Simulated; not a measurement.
Debugging a relaxed scan of one distance of ClFHSn, SMILES [F][SnH][Cl] (Python API).

Script `run_relaxed_scan.py`:
```python
"""Relaxed scan of one distance in ClFHSn."""

import dft as az
from ase import Atoms
import numpy as np

BASIS_SET = "def2-SVP"
FUNCTIONAL = "pbe"

atoms = Atoms(["F", "Sn", "Cl", "H"], positions=[
    (-1.5902, 0.2238, 0.875),
    (-0.2598, -0.1719, -0.4306),
    (1.3978, -1.4307, 0.608),
    (0.5078, 1.3185, -1.0726),
])
clfhsn = az.Crystal.molecule_from_ase(atoms)

job = (
    clfhsn.calculation()
    .basis(gaussian=BASIS_SET)
    .functional(FUNCTIONAL)
    .spin("collinear", total=1)
)
symbols = [site.symbol for site in clfhsn.cartesian_sites]
pairs = [(0, 1), (1, 2), (1, 3)]
print("held (A)   E (eV)        ", "  ".join(f"{symbols[i]}{i}-{symbols[j]}{j}" for i, j in pairs))
for length in [2.14, 2.33, 2.51, 2.79, 3.14]:
    summary = job.relax(constraints=[az.DistanceConstraint((1, 2), at=length)], force_tolerance=0.02, max_steps=60).report
    xyz = np.array(summary["positions_ang"])
    print(f"{length:6.2f} {summary['free_energy_ev']:14.5f}  ", "  ".join(f"{np.linalg.norm(xyz[i] - xyz[j]):.3f}" for i, j in pairs))
```

Running `python run_relaxed_scan.py` prints:
```text
held (A)   E (eV)         F0-Sn1  Sn1-Cl2  Sn1-H3
Traceback (most recent call last):
  File "run_relaxed_scan.py", line 28, in <module>
    summary = job.relax(constraints=[az.DistanceConstraint((1, 2), at=length)], force_tolerance=0.02, max_steps=60).report
              ^^^^^^^^^^^^^^^^^^^^^^^^^^^^^^^^^^^^^^^^^^^^^^^^^^^^^^^^^^^^^^^^^^^^^^^^^^^^^^^^^^^^^^^^^^^^^^^^^^^^^^^^^^^^
AttributeError: 'Calculation' object has no attribute 'report'
```

Why does it end like this?

The fault: the calculation is never run. The change:

Script `run_relaxed_scan.py`:
```python
"""Relaxed scan of one distance in ClFHSn."""

import dft as az
from ase import Atoms
import numpy as np

BASIS_SET = "def2-SVP"
FUNCTIONAL = "pbe"

atoms = Atoms(["F", "Sn", "Cl", "H"], positions=[
    (-1.5902, 0.2238, 0.875),
    (-0.2598, -0.1719, -0.4306),
    (1.3978, -1.4307, 0.608),
    (0.5078, 1.3185, -1.0726),
])
clfhsn = az.Crystal.molecule_from_ase(atoms)

job = (
    clfhsn.calculation()
    .basis(gaussian=BASIS_SET)
    .functional(FUNCTIONAL)
    .spin("collinear", total=1)
)
symbols = [site.symbol for site in clfhsn.cartesian_sites]
pairs = [(0, 1), (1, 2), (1, 3)]
print("held (A)   E (eV)        ", "  ".join(f"{symbols[i]}{i}-{symbols[j]}{j}" for i, j in pairs))
for length in [2.14, 2.33, 2.51, 2.79, 3.14]:
    summary = job.relax(constraints=[az.DistanceConstraint((1, 2), at=length)], force_tolerance=0.02, max_steps=60).run().report
    xyz = np.array(summary["positions_ang"])
    print(f"{length:6.2f} {summary['free_energy_ev']:14.5f}  ", "  ".join(f"{np.linalg.norm(xyz[i] - xyz[j]):.3f}" for i, j in pairs))
```

After the fix:

```console
$ python run_relaxed_scan.py
held (A)   E (eV)         F0-Sn1  Sn1-Cl2  Sn1-H3
DeckWarning: relax.constraints: the input's atoms, or those drawn, lie off the distances that are held; a relaxation that starts there is brought onto them ahead of its first SCF, by positions alone, an atom by 9.31e-2 Å at the most. With the symmetry [...]
  2.14   -21073.67661   1.975  2.140  1.777
  2.33   -21074.19738   1.971  2.330  1.782
  2.51   -21074.15059   1.968  2.510  1.786
  2.79   -21073.67583   1.966  2.790  1.794
  3.14   -21073.00107   1.966  3.140  1.804
```
(Warnings from the package without file and line, shortened, repeats left out.)

Total energies depend on the basis set; only differences at equal settings carry meaning. The energies are electronic: no zero-point or thermal terms, and the basis set is short of its limit. def2 sets replace the cores of elements past krypton by effective core potentials. The run takes the species as open-shell (spin multiplicity 2), which needn't be its ground state. Wall time of the script: 61 s on 1 thread of Arm Neoverse V2, with other jobs on the host, peak memory 0.23 GiB.
